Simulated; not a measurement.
# MoSe: a series of runs

A sequence of runs on MoSe, in the order made. Open shells can settle in several states, so each run is read by itself.

Method: DFT r2SCAN+U, scalar-relativistic, plane waves, PAW.

**1. The system as given**

The structure is cubic, space group F-43m (No. 216). The conventional cell has a = 5.776 Å, b = 5.776 Å, c = 5.776 Å, α = 90.00°, β = 90.00°, γ = 90.00°. Mo (site symmetry -43m) is surrounded by 4 Se at 2.50 Å. Se (site symmetry -43m) is surrounded by 4 Mo at 2.50 Å.

As a file:

```cif
data_structure
_symmetry_space_group_name_H-M 'F-43m'
_symmetry_Int_Tables_number 216
_cell_length_a 5.7757
_cell_length_b 5.7757
_cell_length_c 5.7757
_cell_angle_alpha 90.000
_cell_angle_beta 90.000
_cell_angle_gamma 90.000
_cell_volume 192.67
loop_
_atom_site_label
_atom_site_type_symbol
_atom_site_symmetry_multiplicity
_atom_site_Wyckoff_symbol
_atom_site_fract_x
_atom_site_fract_y
_atom_site_fract_z
_atom_site_occupancy
Mo1 Mo 4 a 0.00000 0.00000 0.00000 1
Se1 Se 4 d 0.25000 0.25000 0.75000 1
```

**2. Volume dafm0: 0.8 V/V0**

input.yaml

```yaml
crystal:
  lattice:
    - [0.0, 2.88783439, 2.88783439]
    - [2.88783439, 0.0, 2.88783439]
    - [5.7756687801, 5.7756687801, 0.0]
  atoms:
    - { symbol: Mo, position: [1.0, 0.0, 0.0], spin: 2.0 }
    - { symbol: Se, position: [0.25, 0.25, 0.125] }
    - { symbol: Mo, position: [1.0, 0.0, 0.5], spin: -2.0 }
    - { symbol: Se, position: [0.25, 0.25, 0.625] }
basis:
  ecutwfc: 500
kpoints:
  mp_grid: { grid: [12, 12, 6] }
hamiltonian:
  xc: r2scan
  hubbard: { sites: [{ species: Mo, l: d, u_eff: 4.38 }] }
scf:
  occupations: { method: gaussian, width: 0.1 }
output:
  forces: true
  stress: true
  eigenvalues: true
  populations: true
  write_density: true
  write_potential: true
  elf: true
  volumetric_format: npy
magnetization:
  spin_polarized: true
```

Started as:

```sh
$ dft run input.yaml --threads 1 --pin off --max-ram 2560MiB --backend cpu --events-out ev --progress --plain --runs-dir out
```

What it wrote:

```text
Warning: RAYON_NUM_THREADS=1 ignored (pool sized by the plan → 1); use --threads N
Mo: projections on atomic orbitals take those of the free atom [Ar 3d10] 4s2 4p6 4d5 5s1, of charge +0.00 (hamiltonian.pseudopotentials.projection_atoms); the dataset's partial waves leave at most 6.0e-6 of an orbital's norm unspanned inside its sphere
Se: projections on atomic orbitals take those of the free atom [Ar] 3d10 4s2 4p4, of charge +0.00 (hamiltonian.pseudopotentials.projection_atoms); the dataset's partial waves leave at most 2.3e-6 of an orbital's norm unspanned inside its sphere
Engine: dft, x86_64-unknown-linux-gnu
Pseudopotentials: kind: paw
Pseudopotential: Mo, paw, valence charge 14, recommended cutoff 500 eV (meta_gga), Mo.paw
Pseudopotential: Se, paw, valence charge 16, recommended cutoff 500 eV (meta_gga), Se.paw
Functional definition: r2SCAN
  parameter k0 = 0.174
  parameter k1 = 0.065
  parameter a1 = 4.9479
  exchange = r2scan_x(k0 = k0, k1 = k1, a1 = a1)
  correlation = r2scan_c
Crystal: 4 atoms, lattice volume = 96.333 Å³
Basis set: ecut = 500 eV, 2467 PW (Γ), exchange–correlation on 120×120×240 points (64 copies of the dense FFT grid, shifted against one another)
Bands: 39, of which v1, the nominal top of the filled ones, is band 30 counted from 1 (29 counted from 0)
Symmetry: 6 space group operations
Space group: R3m (ITA 160), of the structure as read, at distance tolerance 4.6e-5 Å
Magnetic group: BNS 160.68 (UNI 1298), of the structure as read, at distance tolerance 4.6e-5 Å
k-points: 98 of 864 (time reversal used)
Non-local potential: Mo, projectors of the file, l = 0: 3, l = 1: 2, l = 2: 2, l = 3: 1
Non-local potential: Se, projectors of the file, l = 0: 2, l = 1: 2, l = 2: 3, l = 3: 1
PAW form: soft (Blöchl's): semilocal exchange-correlation on the pseudo side does not see the compensation charge
PAW frozen core: Mo, regenerated for the run's functional (the file was generated under x = pbe(κ = 0.804, μ = 0.2195149727645171), c = pbe(β = 0.06672455060314922))
PAW frozen core: Se, regenerated for the run's functional (the file was generated under x = pbe(κ = 0.804, μ = 0.2195149727645171), c = pbe(β = 0.06672455060314922))
PAW one-centre angular grid: Mo, 590 points (default); XC on 160 Gauss nodes
PAW one-centre angular grid: Se, 590 points (default); XC on 160 Gauss nodes
Initial density: superposition of atomic densities (chi_scale 0.1, normalization cell)
Starting moments: Σ|m| = 4 μB on 2 of 4 sites
Starting magnetic order: antiferromagnet; a translation exchanges its spin sublattices: spin-degenerate at every k-point
Initial wavefunctions: pseudopotential atomic-orbital guess
Functional: x = r2scan, c = r2scan; τ floored in thin density (d = 2e-4 eV/Å³)
SCF iter   1: F=—  HF=-20881.643375 eV  |F-HF|=—  |Δ(HF+E_count)|=         —  Δρ=3.62e-2 (↑3.62e-2 ↓3.62e-2)  dr2=3.62e0  dr2_τ=1.22e-1  dr2_m=6.39e-1  M=0.000 μB ∫|m|=6.141 μB  β_m=1.00  ethr=3.10e-3  ⟨swp⟩=5.7  Hψ=13911  notcnv=0
preconditioner: auto → Kerker (q_TF=auto, 2.521 Å⁻¹)  [metal: Δε(μ)=0.038 eV  Ē_g=9.020 eV  σ=0.100 eV  W_gap=0.21  n_scr=28 (ndim 8)  ℏωp=18.5 eV  f_vac=0.003  D(μ)=3.61/eV (n_scr^D=28)]
spin=Collinear: Kerker preconditioning applied to the charge; magnetization (m = ρ↑ − ρ↓) channel mixes plain (no charge-response kernel on spin).
SCF iter   2: F=—  HF=-20883.340299 eV  |F-HF|=—  |Δ(HF+E_count)|=    1.70e0  Δρ=1.90e-2 (↑1.90e-2 ↓1.90e-2)  dr2=1.51e0  dr2_τ=1.42e-2  dr2_m=9.03e-2  M=0.000 μB ∫|m|=7.106 μB  β_m=1.00  ethr=3.10e-3  ⟨swp⟩=2.0  Hψ=8152  notcnv=0  defer=178  κ⁻¹=1.0e0(r=1)
SCF iter   3: F=—  HF=-20883.514488 eV  |F-HF|=—  |Δ(HF+E_count)|=   1.74e-1  Δρ=8.44e-3 (↑8.44e-3 ↓8.44e-3)  dr2=1.37e-1  dr2_τ=1.49e-2  dr2_m=3.07e-2  M=0.000 μB ∫|m|=7.550 μB  β_m=1.00  ethr=2.52e-3  ⟨swp⟩=2.3  Hψ=6440  notcnv=0  defer=176  κ⁻¹=7.7e-3(r=2)
SCF iter   4: F=—  HF=-20883.754691 eV  |F-HF|=—  |Δ(HF+E_count)|=   2.40e-1  Δρ=3.67e-3 (↑3.67e-3 ↓3.67e-3)  dr2=4.53e-2  dr2_τ=7.87e-4  dr2_m=4.27e-3  M=0.000 μB ∫|m|=7.743 μB  β_m=1.00  ethr=2.28e-4  ⟨swp⟩=2.0  Hψ=7392  notcnv=0  defer=175  κ⁻¹=2.3e-3(r=3)
SCF iter   5: F=—  HF=-20883.899576 eV  |F-HF|=—  |Δ(HF+E_count)|=   1.45e-1  Δρ=1.76e-3 (↑1.76e-3 ↓1.76e-3)  dr2=1.12e-2  dr2_τ=1.97e-4  dr2_m=1.09e-3  M=0.000 μB ∫|m|=7.845 μB  β_m=0.30  ethr=7.55e-5  ⟨swp⟩=3.0  Hψ=7595  notcnv=0  defer=168
Mixer restart at iter 5: flushing history
spin-set hold released at iteration 5 (site moments contracting): the magnetisation degrees of freedom join the quasi-Newton model from the next iteration; the mixer history was flushed
SCF iter   6: F=—  HF=-20883.981479 eV  |F-HF|=—  |Δ(HF+E_count)|=   8.19e-2  Δρ=1.76e-3 (↑1.76e-3 ↓1.76e-3)  dr2=8.90e-3  dr2_τ=6.25e-5  dr2_m=1.53e-3  M=0.000 μB ∫|m|=7.897 μB  β_m=0.30  ethr=1.86e-5  ⟨swp⟩=2.2  Hψ=5870  notcnv=0  defer=168  κ⁻¹=1.0e0(r=1)
SCF iter   7: F=—  HF=-20884.082294 eV  |F-HF|=—  |Δ(HF+E_count)|=   1.01e-1  Δρ=1.56e-3 (↑1.56e-3 ↓1.56e-3)  dr2=3.28e-3  dr2_τ=2.02e-5  dr2_m=1.66e-3  M=0.000 μB ∫|m|=8.046 μB  β_m=0.30  ethr=1.48e-5  ⟨swp⟩=2.0  Hψ=7498  notcnv=0  defer=162  κ⁻¹=2.3e-3(r=2)
SCF iter   8: F=—  HF=-20884.084345 eV  |F-HF|=—  |Δ(HF+E_count)|=   2.05e-3  Δρ=8.76e-4 (↑8.76e-4 ↓8.76e-4)  dr2=1.68e-3  dr2_τ=6.65e-6  dr2_m=4.48e-4  M=0.000 μB ∫|m|=8.069 μB  β_m=0.30  ethr=5.47e-6  ⟨swp⟩=2.0  Hψ=6772  notcnv=0  defer=157  κ⁻¹=1.1e-3(r=3)
SCF iter   9: F=—  HF=-20884.085775 eV  |F-HF|=—  |Δ(HF+E_count)|=   1.43e-3  Δρ=3.80e-4 (↑3.80e-4 ↓3.80e-4)  dr2=6.80e-4  dr2_τ=2.73e-6  dr2_m=4.06e-5  M=0.000 μB ∫|m|=8.093 μB  β_m=0.30  ethr=2.81e-6  ⟨swp⟩=2.5  Hψ=5778  notcnv=0  defer=157  κ⁻¹=9.0e-4(r=4)
SCF iter  10: F=—  HF=-20884.085863 eV  |F-HF|=—  |Δ(HF+E_count)|=   8.84e-5  Δρ=1.82e-4 (↑1.82e-4 ↓1.82e-4)  dr2=6.71e-5  dr2_τ=5.76e-7  dr2_m=1.71e-5  M=0.000 μB ∫|m|=8.106 μB  β_m=0.30  ethr=1.13e-6  ⟨swp⟩=2.0  Hψ=6418  notcnv=0  defer=157  κ⁻¹=7.1e-5(r=5)
SCF iter  11: F=—  HF=-20884.085877 eV  |F-HF|=—  |Δ(HF+E_count)|=   1.40e-5  Δρ=1.14e-4 (↑1.14e-4 ↓1.14e-4)  dr2=2.50e-5  dr2_τ=2.05e-7  dr2_m=6.52e-6  M=0.000 μB ∫|m|=8.107 μB  β_m=0.30  ethr=1.12e-7  ⟨swp⟩=2.0  Hψ=6265  notcnv=0  defer=157  κ⁻¹=4.6e-5(r=6)
SCF iter  12: F=—  HF=-20884.085903 eV  |F-HF|=—  |Δ(HF+E_count)|=   2.63e-5  Δρ=4.23e-5 (↑4.23e-5 ↓4.23e-5)  dr2=2.07e-6  dr2_τ=4.28e-8  dr2_m=1.06e-6  M=0.000 μB ∫|m|=8.105 μB  β_m=0.30  ethr=4.17e-8  ⟨swp⟩=2.0  Hψ=6410  notcnv=0  defer=157  κ⁻¹=1.8e-6(r=7)
SCF iter  13: F=—  HF=-20884.085905 eV  |F-HF|=—  |Δ(HF+E_count)|=   1.44e-6  Δρ=1.46e-5 (↑1.46e-5 ↓1.46e-5)  dr2=3.47e-7  dr2_τ=4.19e-9  dr2_m=9.74e-8  M=0.000 μB ∫|m|=8.104 μB  β_m=0.30  ethr=3.45e-9  ⟨swp⟩=2.0  Hψ=6512  notcnv=0  defer=157  κ⁻¹=3.1e-7(r=8)
SCF iter  14: F=—  HF=-20884.085905 eV  |F-HF|=—  |Δ(HF+E_count)|=   3.21e-7  Δρ=8.55e-6 (↑8.55e-6 ↓8.55e-6)  dr2=1.54e-7  dr2_τ=2.10e-9  dr2_m=1.56e-8  M=0.000 μB ∫|m|=8.103 μB  β_m=0.30  ethr=1.67e-10  ⟨swp⟩=14.4  Hψ=28780  notcnv=0  κ⁻¹=2.3e-7(r=8)
SCF iter  15: F=-20884.085905 eV  HF=-20884.085905 eV  |F-HF|=5.45e-9  |Δ(HF+E_count)|=   1.44e-7  Δρ=2.20e-6 (↑2.20e-6 ↓2.20e-6)  dr2=1.70e-8  dr2_τ=1.58e-10  dr2_m=1.02e-9  M=0.000 μB ∫|m|=8.103 μB  ethr=1.67e-10  ⟨swp⟩=8.8  Hψ=22860  notcnv=0
SCF 1 converged in 15 iterations: F = -20884.085905 eV  dr2 = 1.70e-8
WARN: an SCF from ferromagnetic starting moments (-3.22, 0.00, -3.22, 0.00 Bohr magnetons, atom by atom) was not made, by what the run has read of turns of its moments that order reads lower: the deck asks for what bars it, or types moments that do (magnetization.spin_polarized, in the input reference, names some of the keys), or the run goes by scf.lower_state_search: light, the default, which as a rule tries one only behind a close that has lost an order of both signs, or on which an open d or half-filled 4f shell of a PAW file has lost a moment that was set nearer to Hund's than to what is left; or, under a Hubbard U, one that names an f shell that the input leaves bare beside given moments, or a larger moment for a shell of low spin that is given one. standard, with a start from the atoms, tries one behind each close (in a relaxation, ahead of its steps or at their end). To set out from that order, type those moments (crystal.atoms[].spin; where shells were raised to Hund's moment, beside crystal.symmetry.detect: false) under scf.lower_state_search: light. The bands of the close that named these starting moments, or of the one ahead of a search that led to it (under cold or Methfessel-Paxton smearing those of the Gaussian ahead of it) read a cost of -217.41 meV for the turn to them, carried on from a small turn (-217.41 by the pairs of d shells alone)
this state was not tested for a lower state beside it, because the mixer in use, unlike msr1, does not test its closes by its own steps (another_mixer; see scf.mixing.algorithm and scf.lower_state_search)
SCF converged after 15 iterations
Magnetization: 0.0000 μB (30.0000 up, 30.0000 down)
Absolute magnetization: 8.0828 μB (∫|ρ↑−ρ↓|, with the PAW one-centre terms)
Spin contamination: 3.9043 ħ² per cell (⟨S²⟩ above its minimum at these occupations)
Per-site moments (μB) at R_I (Å): [(2.6933874141592615, 1.0316369017626992), (-0.15382176359403885, 1.0316369017626992), (-2.6933874141592615, 1.0316369017626992), (0.15382176359403904, 1.0316369017626992)]
Free energy (F): -20884.085905 eV
Harris-Foulkes:  -20884.085905 eV  (|F-HF|=5.45e-9)
Internal energy: -20884.071277 eV  (E = F + TS)
E sigma→0 (E₀):  -20884.078591 eV
Entropy (-TS):   -0.014628 eV (-3.657 meV/atom)
Fermi energy:    10.792589 eV
--- Per-component energies (eV) ---
  E_band       = -1143.348662
  E_kinetic    = 1130.901235
  E_local      = -7624.075641  (includes V_loc(G=0)·N_el)
  E_nonlocal   = -894.222414
  E_hartree    = 3410.735973
  E_xc         = -555.446139
  E_vxc        = -727.625567  (∫ρ·V_xc dr)
  E_hubbard    = 4.418525  (on-site DFT+U / exact-exchange correction)
  E_vhub       = -13.095545  (the Hubbard potential's part of the band-sum identity)
  E_paw        = -10289.989151  (= ΣΔE_a)
  E_vpaw       = 117.791198  (= ΣTr[D̂ρ^β])
  E_aug_tail   = -0.000400  (compensation charges beyond the density's cutoff)
  E_vtau       = 45.506184  (kinetic-family band-sum trace: ∫τ·v_τ [+ j·A + Jᵃ·Aᵃ] dr)
  E_ewald      = -6062.421317
  E_core_change = -3.971948  (= ΣΔE_core)
  E_smearing   = -0.014628  (= −TS)
  E_closure    = -0.000000  (closes the sum)
  Σ components = -20884.085905   (vs F -20884.085905, Δ=0.00e0)
--- Forces (eV/Å), atoms counted from 1 ---
  atom   1  Mo     0.30170255     0.30170255    -0.30170255
  atom   2  Se    -0.30166469    -0.30166469     0.30166469
  atom   3  Mo     0.30170255     0.30170255    -0.30170255
  atom   4  Se    -0.30166469    -0.30166469     0.30166469
  max |Σ_I F_I| component: 7.57e-5 eV/Å
--- Stress (GPa, compression-positive) ---
       14.777457       2.217999      -2.217999
        2.217999      14.777457      -2.217999
       -2.217999      -2.217999      14.777457
  P = ⅓ Tr σ = 14.7775 GPa (147.775 kbar)
--- Band table (eV; the first three rows and the last of 196) ---
  k-point 0 ↑: bands = ["-52.8830", "-50.1984", "-38.2157", "-38.2157", "-38.1599", "-38.1599", "-38.1592", "-38.1592", "-38.1474", "-38.1351", "-38.1332", "-38.1332", "-26.5294", "-26.5294", "-26.4505", "-23.4853", "-23.4853", "-23.3025", "-4.0803", "-3.5009", "5.0782", "5.1301", "5.1301", "5.6554", "6.3607", "6.3607", "7.9234", "7.9234", "10.5524", "12.3266", "12.4881", "12.4881", "14.4456", "14.4456", "14.8820", "16.2599", "16.3658", "16.3658", "18.7676"]
  k-point 1 ↑: bands = ["-52.8831", "-50.1982", "-38.2157", "-38.2157", "-38.1599", "-38.1599", "-38.1592", "-38.1592", "-38.1474", "-38.1352", "-38.1332", "-38.1332", "-26.5294", "-26.5294", "-26.4505", "-23.4853", "-23.4853", "-23.3026", "-4.0463", "-3.5352", "4.9302", "5.1319", "5.1319", "5.7755", "6.3837", "6.3837", "7.8779", "7.8779", "10.6174", "12.4612", "12.4612", "12.5826", "14.5504", "14.5504", "14.8613", "16.0930", "16.3731", "16.3731", "18.5245"]
  k-point 2 ↑: bands = ["-52.8834", "-50.1978", "-38.2157", "-38.2157", "-38.1599", "-38.1599", "-38.1592", "-38.1592", "-38.1473", "-38.1352", "-38.1332", "-38.1332", "-26.5294", "-26.5294", "-26.4504", "-23.4853", "-23.4853", "-23.3028", "-3.9587", "-3.6233", "4.7264", "5.1356", "5.1356", "5.9180", "6.4336", "6.4336", "7.7838", "7.7838", "10.7954", "12.4105", "12.4105", "13.1918", "14.6868", "14.7753", "14.7753", "15.8043", "16.3631", "16.3631", "17.9664"]
  k-point 97 ↓: bands = ["-52.8811", "-50.1970", "-38.2149", "-38.2144", "-38.1596", "-38.1593", "-38.1589", "-38.1577", "-38.1472", "-38.1356", "-38.1331", "-38.1328", "-26.5619", "-26.5490", "-26.4454", "-23.5239", "-23.5066", "-23.2971", "-3.3709", "-3.3074", "4.9645", "5.1259", "5.7953", "6.0344", "6.2483", "6.7710", "7.2746", "8.5822", "9.1386", "9.4832", "10.1783", "12.9228", "13.9687", "14.6015", "15.0232", "15.6964", "17.2097", "17.6469", "18.1256"]
Occupation matrices written to <dir>
--- Löwdin populations: 4 sites ---
  site symbol       q [e]    m [muB]
     0     Mo     13.4706     3.8629
     1     Se     16.3853    -0.2934
     2     Mo     13.4706    -3.8629
     3     Se     16.3853     0.2934
  spilling = 0.004805 (of n_electrons = 60.000000)
```

Caution: the run may have ended on a state that is not the lowest.

Wall time 71 s (1 thread of Intel Xeon 6975P-C (Granite Rapids), shared host); peak memory 1.3 GiB.

Density in a lattice plane of the grid's cell (edges 4.08 and 8.17 Å, at 0.000 of the third edge), which holds Mo.

Ten even steps from ' ' (0.04 e/Å³) to '@' (6.34 e/Å³):
```
@@@@**..            ..++
::==--..                
                        
                        
                        
      ....              
        ....            
::..              ..--==
%%++..            ..++@@
@@@@==              ==@@
@@@@**..            ..++
::==--..                
                        
                        
                        
      ....              
        ....            
::                ..--==
@@++..            ..**@@
@@@@==              ==@@
```
Columns run along the first of these edges and rows up along the second, over one cell in 12 and 20 even steps from the bottom left corner. Atoms in the plane (fractional): Mo at (1.00, 0.00), Mo at (1.00, 0.50).

ELF in the same plane.

Ten even steps from ' ' (0.07) to '@' (0.76):
```
%%%%@@**....::::::..++@@
##%%%%==....      ....--
..::::::....        ....
==++****++==::      ..::
**%%@@@@@@%%++--::..::--
==%%@@@@@@@@%%++::::::::
::++%%@@@@@@@@##::::==--
**--==%%@@@@@@##::==%%%%
%%%%==--##%%%%**::++@@%%
--##%%--::++**++::--%%##
%%%%@@**....::::::..++@@
**%%##==....      ....--
..::--::....        ....
==++****++==::..    ..::
**%%@@@@@@%%**--::..::--
==%%@@@@@@@@%%++::::::::
::++%%@@@@@@@@##::::==--
##--==%%@@@@@@##::==%%@@
%%%%==--##@@%%##::++@@%%
::##%%--::++**++::--%%##
```
Columns run along the first of these edges and rows up along the second, over one cell in 12 and 20 even steps from the bottom left corner. Atoms in the plane (fractional): Mo at (1.00, 0.00), Mo at (1.00, 0.50).

Both are smooth fields of the valence electrons: close to the nuclei they are not physical.

Spin density (up less down) in a lattice plane of the grid's cell (edges 4.08 and 8.17 Å, at 0.000 of the third edge), which holds Mo.

Values in e/Å³, 12 rows by 6 columns:
```
 0.66  0.66  0.14  0.02  0.02  0.15
 0.06  0.10  0.06  0.02  0.00  0.02
 0.00  0.00  0.00  0.00 -0.03 -0.03
-0.09  0.01  0.06  0.02 -0.09 -0.19
-0.64 -0.13  0.03  0.03 -0.13 -0.64
-0.83 -0.62 -0.07  0.00 -0.07 -0.62
-0.68 -0.68 -0.15 -0.02 -0.02 -0.15
-0.06 -0.10 -0.06 -0.02  0.00 -0.02
 0.00  0.00  0.00  0.00  0.03  0.03
 0.09 -0.01 -0.06 -0.02  0.09  0.18
 0.63  0.14 -0.03 -0.03  0.13  0.63
 0.86  0.63  0.07  0.00  0.07  0.63
```
Columns run along the first of these edges and rows up along the second, over one cell in 6 and 12 even steps from the bottom left corner. Atoms in the plane (fractional): Mo at (1.00, 0.00), Mo at (1.00, 0.50).

Outside the cores ELF peaks at 0.83 in the shell around Se, 0.8 Å from Se; 0.82 on the Se–Mo line, 0.9 Å from Se.

**3. Volume dafm0: 0.86 V/V0**

input.yaml: that of step 2 with these lines changed.

```diff
@@ -2,5 +2,5 @@
   lattice:
-    - [0.0, 2.88783439, 2.88783439]
-    - [2.88783439, 0.0, 2.88783439]
-    - [5.7756687801, 5.7756687801, 0.0]
+    - [0.0, 2.9582969925, 2.9582969925]
+    - [2.9582969925, 0.0, 2.9582969925]
+    - [5.9165939851, 5.9165939851, 0.0]
   atoms:
@@ -24,6 +24,2 @@
   populations: true
-  write_density: true
-  write_potential: true
-  elf: true
-  volumetric_format: npy
 magnetization:
```

Started as:

```sh
$ dft run input.yaml --threads 1 --pin off --max-ram 2560MiB --backend cpu --events-out ev --progress --plain --runs-dir out
```

What it wrote, cut to the lines that bear on the results:

```text
Warning: RAYON_NUM_THREADS=1 ignored (pool sized by the plan → 1); use --threads N
Mo: projections on atomic orbitals take those of the free atom [Ar 3d10] 4s2 4p6 4d5 5s1, of charge +0.00 (hamiltonian.pseudopotentials.projection_atoms); the dataset's partial waves leave at most 6.0e-6 of an orbital's norm unspanned inside its sphere
Se: projections on atomic orbitals take those of the free atom [Ar] 3d10 4s2 4p4, of charge +0.00 (hamiltonian.pseudopotentials.projection_atoms); the dataset's partial waves leave at most 2.3e-6 of an orbital's norm unspanned inside its sphere
[...]
[... 1 set-up line as earlier in the session ...]
[...]
WARN: an SCF from ferromagnetic starting moments (-3.32, 0.00, -3.32, 0.00 Bohr magnetons, atom by atom) was not made, by what the run has read of turns of its moments that order reads lower: the deck asks for what bars it, or types moments that do (magnetization.spin_polarized, in the [...]
  atom   3  Mo     0.31124565     0.31124565    -0.31124565
  atom   4  Se    -0.31119275    -0.31119275     0.31119275
[...]
--- Stress (GPa, compression-positive) ---
        8.326652       2.463333      -2.463333
        2.463333       8.326652      -2.463333
       -2.463333      -2.463333       8.326652
  P = ⅓ Tr σ = 8.3267 GPa (83.267 kbar)
--- Band table (eV; the first three rows and the last of 196) ---
[...]
Occupation matrices written to <dir>
--- Löwdin populations: 4 sites ---
  site symbol       q [e]    m [muB]
     0     Mo     13.4168     3.9937
     1     Se     16.4473    -0.3355
     2     Mo     13.4168    -3.9937
     3     Se     16.4473     0.3355
  spilling = 0.004530 (of n_electrons = 60.000000)
```

Caution: the run may have ended on a state that is not the lowest.

Run time: 67 s. Hardware: 1 thread of Intel Xeon 6975P-C (Granite Rapids), shared host; peak memory 1.4 GiB.

[end of part 1 of 3]
